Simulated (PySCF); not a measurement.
# One shape, several levels: BeF2 (SMILES [F][Be][F])

Wanted: a comparison of 3 runs (CCSDTQ/STO-3G, CISD/STO-3G, FCI/STO-3G) of BeF2. 

The calculation is run with PySCF 2.14.0.

2 further runs of the same task are left out: 2 set aside as unsound or not needed.

## Step 1: The system as given

BeF2 has 3 atoms, charge 0, and is taken as a singlet. SMILES: `[F][Be][F]`. The Be1–F2 distance was set to 2.465 Å, away from the relaxed value. At this shape a bond of the SMILES string is far longer than usual.

Bond lengths: Be1–F3 1.369 Å.

## Step 2: The energy at CCSDTQ/STO-3G (run 1)

Input file input.xyz:

```xyz
3

Be     0.006852     0.012664    -1.095433
F     -0.015000    -0.019520     1.368760
F      0.027572     0.035454    -2.463753
```

Input file run.py:

```python
from pyscf import gto, cc

mol = gto.Mole()
mol.atom = 'input.xyz'
mol.basis = 'sto-3g'
mol.verbose = 4
mol.max_memory = 1860
mol.build()

calc0 = mol.RHF()
calc0.conv_tol = 1e-10
calc0.kernel()
if not calc0.converged:
    calc0 = calc0.newton().run(calc0.mo_coeff, calc0.mo_occ)

mycc = cc.CCSDTQ(calc0, frozen=2)
mycc.kernel()
e_final = mycc.e_tot
print(f'total energy: {e_final:.8f} hartree')
```

Run with:

```bash
$ OMP_NUM_THREADS=1 python run.py
```

Standard output:

```text
PySCF version 2.14.0

[INPUT] num. atoms = 3
[INPUT] num. electrons = 22
[INPUT] charge = 0
[INPUT] spin (= nelec alpha-beta = 2S) = 0
[INPUT] symmetry False subgroup None
[INPUT] Mole.unit = angstrom
[INPUT] Symbol           X                Y                Z      unit          X                Y                Z       unit  Magmom
[INPUT]  1 Be     0.006852000000   0.012664000000  -1.095433000000 AA    0.012948403406   0.023931491641  -2.070068357811 Bohr   0.0
[INPUT]  2 F     -0.015000000000  -0.019520000000   1.368760000000 AA   -0.028345891868  -0.036887453952   2.586581530260 Bohr   0.0
[INPUT]  3 F      0.027572000000   0.035454000000  -2.463753000000 AA    0.052103528707   0.066998350020  -4.655818408576 Bohr   0.0

[... 50 lines left out ...]
converged SCF energy = -210.396630248892
[... 22 lines left out ...]
Init t2, MP2 energy = -210.513062797399  E_corr(MP2) -0.116432548506
[... 34 lines left out ...]
RCCSDTQ converged
[... 3 lines left out ...]
total energy: -210.57858593 hartree
```

Run time: 38 s. Hardware: 1 thread of Intel Xeon Platinum 8488C (Sapphire Rapids), shared host; peak memory 0.15 GiB.

## Step 3: The energy at CISD/STO-3G (run 2)

Input file job.py:

```python
from pyscf import gto, ci

mol = gto.M(
    atom='''
Be     0.006852     0.012664    -1.095433
F     -0.015000    -0.019520     1.368760
F      0.027572     0.035454    -2.463753
''',
    verbose=4,
    basis='sto-3g',
    max_memory=1860,
    spin=0,
)

myscf = mol.RHF()
myscf.conv_tol = 1e-10
myscf.kernel()
if not myscf.converged:
    myscf = myscf.newton().run(myscf.mo_coeff, myscf.mo_occ)

cisd = ci.CISD(myscf, frozen=2)
cisd.kernel()
energy = cisd.e_tot
print('Final energy', energy)
```

Run with:

```bash
$ OMP_NUM_THREADS=1 python job.py
```

Standard output:

```text
PySCF version 2.14.0

[INPUT] num. atoms = 3
[INPUT] num. electrons = 22
[INPUT] charge = 0
[INPUT] spin (= nelec alpha-beta = 2S) = 0
[INPUT] symmetry False subgroup None
[INPUT] Mole.unit = angstrom
[INPUT] Symbol           X                Y                Z      unit          X                Y                Z       unit  Magmom
[INPUT]  1 Be     0.006852000000   0.012664000000  -1.095433000000 AA    0.012948403406   0.023931491641  -2.070068357811 Bohr   0.0
[INPUT]  2 F     -0.015000000000  -0.019520000000   1.368760000000 AA   -0.028345891868  -0.036887453952   2.586581530260 Bohr   0.0
[INPUT]  3 F      0.027572000000   0.035454000000  -2.463753000000 AA    0.052103528707   0.066998350020  -4.655818408576 Bohr   0.0

[... 50 lines left out ...]
converged SCF energy = -210.396630248892
[... 1 line left out ...]
******** <class 'pyscf.ci.cisd.RCISD'> ********
CISD nocc = 9, nmo = 13
frozen orbitals 2
max_cycle = 50
direct = 0
conv_tol = 1e-09
max_cycle = 50
max_space = 12
lindep = 0
nroots = 1
Init t2, MP2 energy = -0.116432548506343
RCISD converged
E(RCISD) = -210.5563326903637  E_corr = -0.1597024414713811
Final energy -210.5563326903637
```

Wall time 0.68 s (1 thread of Intel Xeon Platinum 8488C (Sapphire Rapids), shared host); peak memory 0.12 GiB.

## Step 4: A single-point energy at FCI/STO-3G (run 3)

Input file job.py:

```python
from pyscf import gto, mcscf
from pyscf import fci

system = gto.M(
    atom=[
    ('Be', (0.006852, 0.012664, -1.095433)),
    ('F', (-0.015000, -0.019520, 1.368760)),
    ('F', (0.027572, 0.035454, -2.463753)),
],
    basis='sto-3g',
    max_memory=1860,
    verbose=3,
    charge=0,
)

hf = system.RHF()
hf.conv_tol = 1e-10
hf.kernel()
if not hf.converged:
    hf = hf.newton().run(hf.mo_coeff, hf.mo_occ)

cas = mcscf.CASCI(hf, hf.mo_coeff.shape[-1] - 2, (system.nelec[0] - 2, system.nelec[1] - 2))  # full CI above the frozen core
cas.fcisolver = fci.direct_spin0.FCI(system)  # even spin states alone
cas.kernel()
print('<S^2> = %.4f' % cas.fcisolver.spin_square(cas.ci, cas.ncas, cas.nelecas)[0])
e_tot = cas.e_tot
print('E = %.10f Eh' % e_tot)
```

Run with:

```bash
$ OMP_NUM_THREADS=1 python job.py
```

Standard output:

```text
converged SCF energy = -210.396630248892
CASCI E = -210.578258309913  E(CI) = -84.8784309780441  S^2 = 0.0000000
<S^2> = 0.0000
E = -210.5782583099 Eh
```

Wall time 6.3 s (1 thread of Intel Xeon Platinum 8488C (Sapphire Rapids), shared host); peak memory 0.23 GiB.

## Step 5: Overview of the runs

| run | level | energy (Eh) | dipole moment (D) of the reference | HOMO energy (eV) | LUMO energy (eV) | wall time |
| --- | --- | --- | --- | --- | --- | --- |
| 1 | CCSDTQ/STO-3G | -210.578586 | 1.32 | -7.55 | 3.90 | 38 s |
| 2 | CISD/STO-3G | -210.556333 | 1.32 | -7.55 | 3.90 | 0.68 s |
| 3 | FCI/STO-3G | -210.578258 | 1.32 | -7.55 | 3.90 | 6.3 s |

## Step 6: Results

```
                                          quantity          value
                               run 3: total energy  -210.57826 Eh
       run 3: dipole moment (Hartree–Fock density)         1.32 D
        run 3: HOMO energy (Hartree–Fock orbitals)       -7.55 eV
        run 3: LUMO energy (Hartree–Fock orbitals)        3.90 eV
      run 3: HOMO–LUMO gap (Hartree–Fock orbitals)       11.45 eV
run 3: correlation energy (2 core orbitals frozen)     -181.6 mEh
```

In words: Against full CI in this basis: CCSDTQ -0.3 mEh; CISD +21.9 mEh. In runs 1, 2, 3 the basis is minimal, so the values are rough. All runs together took 45 s, the longest 38 s.
